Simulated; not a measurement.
# CaMgF4: the cell at several levels of theory, part 2 of 3

The system is CaMgF4, fluorite host, a generated structure that needn't be the ground state.

Plane waves.

## 3. r2SCAN: cell and atoms

It starts from the cell of step 2.

Contents of input.yaml:

```yaml
crystal:
  lattice:
    - [3.7083278302, 0.0, 0.0]
    - [0.0, 3.7083278302, 0.0]
    - [0.0, 0.0, 5.3156274718]
  atoms:
    - { symbol: Ca, position: [0.0, 0.0, 0.0] }
    - { symbol: F, position: [0.0, 0.5, 0.7335254942] }
    - { symbol: F, position: [0.0, 0.5, 0.2664745058] }
    - { symbol: Mg, position: [0.5, 0.5, 0.5] }
    - { symbol: F, position: [0.5, 0.0, 0.2664745058] }
    - { symbol: F, position: [0.5, 0.0, 0.7335254942] }
kpoints:
  mp_grid: { grid: [6, 6, 4] }
hamiltonian:
  xc: r2scan
scf:
  occupations: { method: fermi_dirac, width: 0.02 }
relax:
  f_tol: 0.005
  cell: {}
```

Launch:

```console
$ dft run input.yaml --threads 2 --pin off --max-ram 20275MiB --backend cpu --events-out ev --progress --plain --runs-dir out
```

Log:

```text
Engine: dft, x86_64-unknown-linux-gnu
Pseudopotentials: kind: paw
Pseudopotential: Ca, paw, valence charge 10, recommended cutoff 500 eV (meta_gga), Ca.paw
Pseudopotential: F, paw, valence charge 7, recommended cutoff 500 eV (meta_gga), F.paw
Pseudopotential: Mg, paw, valence charge 10, recommended cutoff 500 eV (meta_gga), Mg.paw
Functional definition: r2SCAN
  parameter k0 = 0.174
  parameter k1 = 0.065
  parameter a1 = 4.9479
  exchange = r2scan_x(k0 = k0, k1 = k1, a1 = a1)
  correlation = r2scan_c
Crystal: 6 atoms, lattice volume = 73.099 Å³
Basis set: ecut = 500 eV, 1875 PW (Γ), exchange–correlation on 120×120×160 points (64 copies of the dense FFT grid, shifted against one another)
Bands: 30, of which v1, the nominal top of the filled ones, is band 24 counted from 1 (23 counted from 0)
Symmetry: 16 space group operations
Space group: P4/mmm (ITA 123), of the structure as read, at distance tolerance 4.2e-5 Å
k-points: 30 of 144
Non-local potential: Ca, projectors of the file, l = 0: 3, l = 1: 2, l = 2: 2
Non-local potential: F, projectors of the file, l = 0: 2, l = 1: 2, l = 2: 1
Non-local potential: Mg, projectors of the file, l = 0: 3, l = 1: 2, l = 2: 1
PAW form: soft (Blöchl's): semilocal exchange-correlation on the pseudo side does not see the compensation charge
PAW frozen core: Ca, regenerated for the run's functional (the file was generated under x = pbe(κ = 0.804, μ = 0.2195149727645171), c = pbe(β = 0.06672455060314922))
PAW frozen core: F, regenerated for the run's functional (the file was generated under x = pbe(κ = 0.804, μ = 0.2195149727645171), c = pbe(β = 0.06672455060314922))
PAW frozen core: Mg, regenerated for the run's functional (the file was generated under x = pbe(κ = 0.804, μ = 0.2195149727645171), c = pbe(β = 0.06672455060314922))
PAW one-centre angular grid: Ca, 302 points (default); XC on 160 Gauss nodes
PAW one-centre angular grid: F, 302 points (default); XC on 160 Gauss nodes
PAW one-centre angular grid: Mg, 302 points (default); XC on 224 Gauss nodes
Initial density: superposition of atomic densities (neutral atoms: chi_scale 0, normalization atom), corrected by the library's trained network
Initial wavefunctions: pseudopotential atomic-orbital guess
Functional: x = r2scan, c = r2scan; τ floored in thin density (d = 2e-4 eV/Å³)
SCF iter   1: F=—  HF=-6998.829236 eV  |F-HF|=—  |Δ(HF+E_count)|=         —  Δρ=1.00e-2  dr2=6.27e-2  dr2_τ=1.34e-1  ethr=1.77e-3  ⟨swp⟩=9.2  Hψ=4984  notcnv=0
preconditioner: auto → Resta (q_TF=auto, 2.544 Å⁻¹)  ε∞=3.0  [insulator: Δε(μ)=7.173 eV  Ē_g=19.020 eV  σ=0.020 eV  W_gap=1.00  n_scr=20 (ndim 8)  ℏωp=26.8 eV  f_vac=0.102  D(μ)=0.00/eV (n_scr^D=0)  ε∞_Penn≈3.0]
SCF iter   2: F=—  HF=-6998.955478 eV  |F-HF|=—  |Δ(HF+E_count)|=   1.26e-1  Δρ=4.27e-3  dr2=8.27e-3  dr2_τ=1.14e-3  ethr=1.31e-4  ⟨swp⟩=3.0  Hψ=1960  notcnv=0  defer=47
SCF iter   3: F=—  HF=-6998.953956 eV  |F-HF|=—  |Δ(HF+E_count)|=   1.52e-3  Δρ=1.46e-3  dr2=1.02e-3  dr2_τ=1.24e-4  ethr=1.72e-5  ⟨swp⟩=3.0  Hψ=1497  notcnv=0  defer=17
automatic band count: iteration 3 solves 29 bands in place of 30: the levels show a gap, and the empty bands left out lie too high to hold charge; the band table lists the bands solved (type scf.n_extra_bands for more)
SCF iter   4: F=—  HF=-6998.953752 eV  |F-HF|=—  |Δ(HF+E_count)|=   2.03e-4  Δρ=2.89e-4  dr2=3.53e-5  dr2_τ=6.38e-6  ethr=2.12e-6  ⟨swp⟩=2.0  Hψ=1436  notcnv=0  defer=17
SCF iter   5: F=—  HF=-6998.953756 eV  |F-HF|=—  |Δ(HF+E_count)|=   3.43e-6  Δρ=4.99e-5  dr2=1.35e-6  dr2_τ=1.72e-7  ethr=7.36e-8  ⟨swp⟩=2.6  Hψ=1606  notcnv=0  defer=17
SCF iter   6: F=—  HF=-6998.953756 eV  |F-HF|=—  |Δ(HF+E_count)|=   3.20e-7  Δρ=1.48e-5  dr2=1.17e-7  dr2_τ=1.17e-8  ethr=2.08e-10  ⟨swp⟩=5.0  Hψ=3470  notcnv=0
SCF iter   7: F=-6998.953756 eV  HF=-6998.953756 eV  |F-HF|=1.58e-9  |Δ(HF+E_count)|=   2.16e-8  Δρ=2.49e-6  dr2=4.42e-9  dr2_τ=3.08e-10  ethr=2.08e-10  ⟨swp⟩=4.0  Hψ=2945  notcnv=0
SCF 1 converged in 7 iterations: F = -6998.953756 eV  dr2 = 4.42e-9
relax step   1: F+E_penalty+E_count = -6998.95375625 eV  Δ(F+E_penalty+E_count) = +0.000e0 eV  max|allowed force component| = 1.770e-2 eV/Å  Δτ_max = 0.0000 Å  P = -3.862 GPa  Ω = 73.099 Å³  (7 SCF iters, dr2 threshold 1.00e-7 eV, accepted)
Crystal: 6 atoms, lattice volume = 71.158 Å³
Basis set: ecut = 500 eV, 1835 PW (Γ), exchange–correlation on 120×120×160 points (64 copies of the dense FFT grid, shifted against one another)
Initial density: handed on by an earlier stage of this run
Initial wavefunctions: those handed on with the density
iter 1 solved again at ethr=9.87e-6 eV; its pass at ethr=3.10e-3 eV (dr2=4.74e-3 eV) is discarded
SCF iter   1: F=—  HF=-6998.968796 eV  |F-HF|=—  |Δ(HF+E_count)|=         —  Δρ=1.93e-3  dr2=4.78e-3  dr2_τ=2.88e-2  ethr=9.87e-6  ⟨swp⟩=1.7  Hψ=4424  notcnv=0
automatic band count: iteration 1 solves 28 bands in place of 30: the levels show a gap, and the empty bands left out lie too high to hold charge; the band table lists the bands solved (type scf.n_extra_bands for more)
preconditioner: auto → Resta (q_TF=auto, 2.555 Å⁻¹)  ε∞=3.2  [insulator: Δε(μ)=7.103 eV  Ē_g=18.368 eV  σ=0.020 eV  W_gap=1.00  n_scr=20 (ndim 8)  ℏωp=27.1 eV  f_vac=0.100  D(μ)=0.00/eV (n_scr^D=0)  ε∞_Penn≈3.2]
SCF iter   2: F=—  HF=-6998.987092 eV  |F-HF|=—  |Δ(HF+E_count)|=   1.83e-2  Δρ=1.17e-3  dr2=1.69e-3  dr2_τ=5.84e-5  ethr=9.87e-6  ⟨swp⟩=2.9  Hψ=1626  notcnv=0
SCF iter   3: F=—  HF=-6998.986632 eV  |F-HF|=—  |Δ(HF+E_count)|=   4.60e-4  Δρ=4.54e-4  dr2=1.08e-4  dr2_τ=1.26e-5  ethr=3.52e-6  ⟨swp⟩=2.1  Hψ=1562  notcnv=0
SCF iter   4: F=—  HF=-6998.986644 eV  |F-HF|=—  |Δ(HF+E_count)|=   1.16e-5  Δρ=1.70e-4  dr2=1.71e-5  dr2_τ=2.13e-6  ethr=2.24e-7  ⟨swp⟩=2.1  Hψ=1378  notcnv=0
SCF iter   5: F=—  HF=-6998.986649 eV  |F-HF|=—  |Δ(HF+E_count)|=   4.99e-6  Δρ=4.85e-5  dr2=1.31e-6  dr2_τ=1.83e-7  ethr=3.57e-8  ⟨swp⟩=2.1  Hψ=1390  notcnv=0
SCF iter   6: F=-6998.986650 eV  HF=-6998.986650 eV  |F-HF|=9.20e-8  |Δ(HF+E_count)|=   8.08e-7  Δρ=1.08e-5  dr2=1.06e-7  dr2_τ=5.97e-9  ethr=1.25e-9  ⟨swp⟩=4.0  Hψ=2982  notcnv=0
SCF 2 converged in 6 iterations: F = -6998.986650 eV  dr2 = 1.06e-7
relax step   2: F+E_penalty+E_count = -6998.98664971 eV  Δ(F+E_penalty+E_count) = -3.289e-2 eV  max|allowed force component| = 9.437e-2 eV/Å  Δτ_max = 0.0039 Å  P = -1.412 GPa  Ω = 71.158 Å³  energy of the carried Pulay correction = +1.419e-3 eV  (6 SCF iters, dr2 threshold 6.00e-7 eV, accepted)
Crystal: 6 atoms, lattice volume = 69.912 Å³
Basis set: ecut = 500 eV, 1803 PW (Γ), exchange–correlation on 120×120×160 points (64 copies of the dense FFT grid, shifted against one another)
iter 1 solved again at ethr=4.70e-6 eV; its pass at ethr=3.10e-3 eV (dr2=2.25e-3 eV) is discarded
SCF iter   1: F=—  HF=-6998.986467 eV  |F-HF|=—  |Δ(HF+E_count)|=         —  Δρ=1.99e-3  dr2=2.28e-3  dr2_τ=5.65e-2  ethr=4.70e-6  ⟨swp⟩=1.9  Hψ=4504  notcnv=0
automatic band count: iteration 1 solves 28 bands in place of 30: the levels show a gap, and the empty bands left out lie too high to hold charge; the band table lists the bands solved (type scf.n_extra_bands for more)
preconditioner: auto → Resta (q_TF=auto, 2.563 Å⁻¹)  ε∞=3.2  [insulator: Δε(μ)=7.138 eV  Ē_g=18.440 eV  σ=0.020 eV  W_gap=1.00  n_scr=20 (ndim 8)  ℏωp=27.4 eV  f_vac=0.099  D(μ)=0.00/eV (n_scr^D=0)  ε∞_Penn≈3.2]
SCF iter   2: F=—  HF=-6998.993314 eV  |F-HF|=—  |Δ(HF+E_count)|=   6.85e-3  Δρ=9.63e-4  dr2=6.55e-4  dr2_τ=5.63e-5  ethr=4.70e-6  ⟨swp⟩=2.3  Hψ=1658  notcnv=0
SCF iter   3: F=—  HF=-6998.993232 eV  |F-HF|=—  |Δ(HF+E_count)|=   8.29e-5  Δρ=2.95e-4  dr2=5.76e-5  dr2_τ=7.28e-6  ethr=1.36e-6  ⟨swp⟩=2.0  Hψ=1541  notcnv=0
SCF iter   4: F=—  HF=-6998.993244 eV  |F-HF|=—  |Δ(HF+E_count)|=   1.23e-5  Δρ=1.27e-4  dr2=7.07e-6  dr2_τ=9.28e-7  ethr=1.20e-7  ⟨swp⟩=2.2  Hψ=1290  notcnv=0
SCF iter   5: F=—  HF=-6998.993245 eV  |F-HF|=—  |Δ(HF+E_count)|=   8.68e-7  Δρ=5.22e-5  dr2=1.49e-6  dr2_τ=1.54e-7  ethr=1.47e-8  ⟨swp⟩=2.0  Hψ=1408  notcnv=0
SCF iter   6: F=-6998.993245 eV  HF=-6998.993245 eV  |F-HF|=6.24e-8  |Δ(HF+E_count)|=   7.90e-8  Δρ=9.90e-6  dr2=9.11e-8  dr2_τ=5.30e-9  ethr=1.25e-9  ⟨swp⟩=4.0  Hψ=2966  notcnv=0
SCF 3 converged in 6 iterations: F = -6998.993245 eV  dr2 = 9.11e-8
relax step   3: F+E_penalty+E_count = -6998.99324478 eV  Δ(F+E_penalty+E_count) = -6.595e-3 eV  max|allowed force component| = 6.776e-2 eV/Å  Δτ_max = 0.0138 Å  P = +0.211 GPa  Ω = 69.912 Å³  energy of the carried Pulay correction = +2.363e-3 eV  (6 SCF iters, dr2 threshold 6.00e-7 eV, accepted)
Crystal: 6 atoms, lattice volume = 70.074 Å³
Basis set: ecut = 500 eV, 1819 PW (Γ), exchange–correlation on 120×120×160 points (64 copies of the dense FFT grid, shifted against one another)
iter 1 solved again at ethr=2.52e-7 eV; its pass at ethr=3.10e-3 eV (dr2=1.21e-4 eV) is discarded
SCF iter   1: F=—  HF=-6998.992390 eV  |F-HF|=—  |Δ(HF+E_count)|=         —  Δρ=6.54e-4  dr2=1.10e-4  dr2_τ=7.64e-3  ethr=2.52e-7  ⟨swp⟩=2.0  Hψ=4139  notcnv=0
automatic band count: iteration 1 solves 28 bands in place of 30: the levels show a gap, and the empty bands left out lie too high to hold charge; the band table lists the bands solved (type scf.n_extra_bands for more)
preconditioner: auto → Resta (q_TF=auto, 2.562 Å⁻¹)  ε∞=3.2  [insulator: Δε(μ)=7.153 eV  Ē_g=18.464 eV  σ=0.020 eV  W_gap=1.00  n_scr=20 (ndim 8)  ℏωp=27.3 eV  f_vac=0.102  D(μ)=0.00/eV (n_scr^D=0)  ε∞_Penn≈3.2]
SCF iter   2: F=—  HF=-6998.993898 eV  |F-HF|=—  |Δ(HF+E_count)|=   1.51e-3  Δρ=2.82e-4  dr2=1.57e-5  dr2_τ=5.89e-6  ethr=2.29e-7  ⟨swp⟩=2.0  Hψ=1650  notcnv=0
SCF iter   3: F=—  HF=-6998.993904 eV  |F-HF|=—  |Δ(HF+E_count)|=   5.45e-6  Δρ=9.20e-5  dr2=2.54e-6  dr2_τ=4.34e-7  ethr=3.27e-8  ⟨swp⟩=2.8  Hψ=1555  notcnv=0
SCF iter   4: F=-6998.993904 eV  HF=-6998.993904 eV  |F-HF|=1.79e-8  |Δ(HF+E_count)|=   7.93e-7  Δρ=1.34e-5  dr2=1.09e-7  dr2_τ=9.31e-9  ethr=5.98e-10  ⟨swp⟩=3.0  Hψ=3351  notcnv=0
SCF 4 converged in 4 iterations: F = -6998.993904 eV  dr2 = 1.09e-7
relax step   4: F+E_penalty+E_count = -6998.99390447 eV  Δ(F+E_penalty+E_count) = -6.597e-4 eV  max|allowed force component| = 6.328e-3 eV/Å  Δτ_max = 0.0055 Å  P = +0.018 GPa  Ω = 70.074 Å³  energy of the carried Pulay correction = +2.239e-3 eV  (4 SCF iters, dr2 threshold 2.87e-7 eV, accepted)
Crystal: 6 atoms, lattice volume = 70.085 Å³
iter 1 solved again at ethr=1.86e-9 eV; its pass at ethr=3.10e-3 eV (dr2=8.91e-7 eV) is discarded
SCF iter   1: F=—  HF=-6998.993895 eV  |F-HF|=—  |Δ(HF+E_count)|=         —  Δρ=5.94e-5  dr2=8.82e-7  dr2_τ=4.19e-5  ethr=1.86e-9  ⟨swp⟩=2.6  Hψ=4261  notcnv=0
automatic band count: iteration 1 solves 28 bands in place of 30: the levels show a gap, and the empty bands left out lie too high to hold charge; the band table lists the bands solved (type scf.n_extra_bands for more)
preconditioner: auto → Resta (q_TF=auto, 2.561 Å⁻¹)  ε∞=3.2  [insulator: Δε(μ)=7.150 eV  Ē_g=18.460 eV  σ=0.020 eV  W_gap=1.00  n_scr=20 (ndim 8)  ℏωp=27.3 eV  f_vac=0.102  D(μ)=0.00/eV (n_scr^D=0)  ε∞_Penn≈3.2]
SCF iter   2: F=—  HF=-6998.993904 eV  |F-HF|=—  |Δ(HF+E_count)|=   9.52e-6  Δρ=3.02e-5  dr2=2.14e-7  dr2_τ=5.25e-8  ethr=1.84e-9  ⟨swp⟩=2.0  Hψ=1440  notcnv=0
SCF iter   3: F=—  HF=-6998.993904 eV  |F-HF|=—  |Δ(HF+E_count)|=   6.28e-8  Δρ=8.60e-6  dr2=3.38e-8  dr2_τ=4.64e-9  ethr=4.46e-10  ⟨swp⟩=2.6  Hψ=1492  notcnv=0
SCF iter   4: F=—  HF=-6998.993904 eV  |F-HF|=—  |Δ(HF+E_count)|=   1.11e-8  Δρ=2.51e-6  dr2=3.40e-9  dr2_τ=3.96e-10  ethr=7.03e-11  ⟨swp⟩=2.4  Hψ=1417  notcnv=0
SCF iter   5: F=-6998.993904 eV  HF=-6998.993904 eV  |F-HF|=2.19e-10  |Δ(HF+E_count)|=   1.36e-9  Δρ=1.20e-6  dr2=4.15e-10  dr2_τ=6.57e-11  ethr=5.21e-12  ⟨swp⟩=4.0  Hψ=2947  notcnv=0
SCF 5 converged in 5 iterations: F = -6998.993904 eV  dr2 = 4.15e-10
relax step   5: F+E_penalty+E_count = -6998.99390418 eV  Δ(F+E_penalty+E_count) = +2.944e-7 eV  max|allowed force component| = 1.778e-4 eV/Å  Δτ_max = 0.0004 Å  P = -0.000 GPa  Ω = 70.085 Å³  energy of the carried Pulay correction = +2.231e-3 eV  (5 SCF iters, dr2 threshold 2.50e-9 eV, accepted)
Basis set: ecut = 500 eV, 1819 PW (Γ), exchange–correlation on 108×108×160 points (64 copies of the dense FFT grid, shifted against one another)
Initial wavefunctions: pseudopotential atomic-orbital guess (no wavefunctions were taken with the density)
iter 1 solved again at ethr=2.68e-7 eV; its pass at ethr=3.10e-3 eV (dr2=1.29e-4 eV) is discarded
SCF iter   1: F=—  HF=-6998.991299 eV  |F-HF|=—  |Δ(HF+E_count)|=         —  Δρ=1.95e-4  dr2=2.58e-6  dr2_τ=9.34e-6  ethr=2.68e-7  ⟨swp⟩=3.0  Hψ=7177  notcnv=0
preconditioner: auto → Resta (q_TF=auto, 2.561 Å⁻¹)  ε∞=3.1  [insulator: Δε(μ)=7.150 eV  Ē_g=19.022 eV  σ=0.020 eV  W_gap=1.00  n_scr=20 (ndim 8)  ℏωp=27.3 eV  f_vac=0.103  D(μ)=0.00/eV (n_scr^D=0)  ε∞_Penn≈3.1]
SCF iter   2: F=—  HF=-6998.991303 eV  |F-HF|=—  |Δ(HF+E_count)|=   3.38e-6  Δρ=9.84e-5  dr2=7.36e-7  dr2_τ=1.25e-6  ethr=5.39e-9  ⟨swp⟩=2.2  Hψ=1468  notcnv=0
SCF iter   3: F=—  HF=-6998.991304 eV  |F-HF|=—  |Δ(HF+E_count)|=   1.39e-6  Δρ=2.14e-5  dr2=8.82e-8  dr2_τ=4.17e-8  ethr=1.53e-9  ⟨swp⟩=2.0  Hψ=1470  notcnv=0
SCF iter   4: F=—  HF=-6998.991304 eV  |F-HF|=—  |Δ(HF+E_count)|=   6.47e-9  Δρ=1.75e-6  dr2=1.04e-9  dr2_τ=2.43e-10  ethr=1.84e-10  ⟨swp⟩=2.0  Hψ=1463  notcnv=0
SCF iter   5: F=-6998.991304 eV  HF=-6998.991304 eV  |F-HF|=1.46e-11  |Δ(HF+E_count)|=  8.01e-10  Δρ=4.03e-7  dr2=5.54e-11  dr2_τ=1.47e-11  ethr=1.00e-12  ⟨swp⟩=3.0  Hψ=3809  notcnv=0
SCF 6 converged in 5 iterations: F = -6998.991304 eV  dr2 = 5.54e-11
relax step   6: F+E_penalty+E_count = -6998.99130413 eV  Δ(F+E_penalty+E_count) = +2.600e-3 eV  max|allowed force component| = 1.713e-4 eV/Å  Δτ_max = 0.0000 Å  P = +0.037 GPa  Ω = 70.085 Å³  stress off target by 4.34e-2 GPa  SCF on the basis re-selected at this cell (its energy is not comparable with the rows above)  (5 SCF iters)
basis re-selected at this cell: Δ(F+E_penalty+E_count) = +2.600e-3 eV, ΔP = +0.037 GPa vs the last step (what re-selecting the basis moved, of the pressure what is left beyond the Pulay correction that the steps carried, after the strain that the cell walked since its last selection, with what the two solves' SCF thresholds leave and, on support functions, any second-order correction that the steps lacked; it is no measure of the basis error at this ecutwfc). The dense FFT grid was sized anew with the basis: this SCF ran on 27×27×40 points, the steps before it on 30×30×40, so part of this shift can come from that change (see relax.cell in the input reference). This SCF's stress stands 4.34e-2 GPa from its target on what of the cell is left free (relax.cell.stress_tol is 5.00e-2 GPa) and its largest allowed force component is 1.71e-4 eV/Å (relax.f_tol is 5.00e-3 eV/Å): within both
SCF converged after 5 iterations
Free energy (F): -6998.991304 eV
Harris-Foulkes:  -6998.991304 eV  (|F-HF|=1.46e-11)
Internal energy: -6998.991304 eV  (E = F + TS)
E sigma→0 (E₀):  -6998.991304 eV
Fermi energy:    6.846094 eV
--- Per-component energies (eV) ---
  E_band       = -616.324332
  E_kinetic    = 1194.536808
  E_local      = -4300.121327  (includes V_loc(G=0)·N_el)
  E_nonlocal   = 449.532472
  E_hartree    = 1540.208481
  E_xc         = -485.317031
  E_vxc        = -704.363768  (∫ρ·V_xc dr)
  E_paw        = -1973.805476  (= ΣΔE_a)
  E_vpaw       = -384.943183  (= ΣTr[D̂ρ^β])
  E_aug_tail   = 0.004247  (compensation charges beyond the density's cutoff)
  E_vtau       = 48.613179  (kinetic-family band-sum trace: ∫τ·v_τ [+ j·A + Jᵃ·Aᵃ] dr)
  E_ewald      = -3423.657040
  E_core_change = -0.372440  (= ΣΔE_core)
  E_smearing   = -0.000000  (= −TS)
  E_closure    = -0.000000  (closes the sum)
  Σ components = -6998.991304   (vs F -6998.991304, Δ=0.00e0)
--- Forces (eV/Å), atoms counted from 1 ---
  atom   1  Ca     0.00000000     0.00000000     0.00000000
  atom   2  F      0.00000000     0.00000000     0.00017129
  atom   3  F     -0.00000000    -0.00000000    -0.00017129
  atom   4  Mg     0.00000000     0.00000000     0.00000000
  atom   5  F      0.00000000     0.00000000    -0.00017129
  atom   6  F     -0.00000000    -0.00000000     0.00017129
  max |Σ_I F_I| component: 1.04e-17 eV/Å
--- Stress (GPa, compression-positive) ---
        0.033994       0.000000      -0.000000
        0.000000       0.033994       0.000000
       -0.000000       0.000000       0.043369
  P = ⅓ Tr σ = 0.0371 GPa (0.371 kbar)
--- Relaxed structure (5 steps of the walk, 5 accepted, 1 SCFs on fresh bases) ---
  F+E_penalty+E_count = -6998.99130413 eV   max|allowed force component| = 1.713e-4 eV/Å   (the final SCF, on the basis selected at the relaxed cell)
  cell:  # Å, volume = 70.0851 Å³
    - [3.6540441255616414, -6.832427070134103e-34, 6.605495327025646e-35]
    - [5.7067093616665765e-86, 3.6540441255616414, 9.608100567376082e-35]
    - [-2.773718437732181e-35, 1.37725372907516e-34, 5.2490176241659965]
  atoms:
    - { symbol: Ca, position: [1.6871750161964207e-33, -2.0145203014434936e-34, 2.7195338731248996e-20] }
    - { symbol: F, position: [-2.803264494886582e-34, 0.49999999999999994, 0.7326222145849658] }
    - { symbol: F, position: [-4.215256062758552e-34, 0.49999999999999994, 0.26737778541503426] }
    - { symbol: Mg, position: [0.49999999999999994, 0.49999999999999994, 0.5] }
    - { symbol: F, position: [0.49999999999999994, 8.114885403599197e-37, 0.26737778541503426] }
    - { symbol: F, position: [0.49999999999999994, -2.4344656210797417e-36, 0.7326222145849658] }
```

Run time: 14 s. Hardware: 2 threads of AMD EPYC 7R13 (Zen 3), shared host; peak memory 0.75 GiB.

Ionic steps:

| step | energy change (meV/atom) | largest force (eV/Å) | pressure (GPa) | volume (Å³/atom) |
| --- | --- | --- | --- | --- |
| 1 | 0.0 | 0.0177 | -3.86 | 12.183 |
| 2 | -5.5 | 0.0944 | -1.41 | 11.860 |
| 3 | -6.6 | 0.0678 | 0.21 | 11.652 |
| 4 | -6.7 | 0.0063 | 0.02 | 11.679 |
| 5 | -6.7 | 0.0002 | 0.00 | 11.681 |
| 6 | -6.3 | 0.0002 | 0.04 | 11.681 |

Step 6 solves the same cell on a plane-wave basis chosen anew, so the energy can jump there without a move.

The table lists every geometry solved, with passes on a fresh basis, whose energies don't compare exactly with the rows above.

|  | before | after | change |
| --- | --- | --- | --- |
| a (Å) | 3.708 | 3.654 | -1.46 % |
| c (Å) | 5.316 | 5.249 | -1.25 % |
| volume (Å³/atom) | 12.183 | 11.681 | -4.12 % |
| shortest distance (Å) | 2.231 | 2.197 | -1.52 % |
| space group | P4/mmm | P4/mmm | same |

(Part 2 of 3 ends here.)
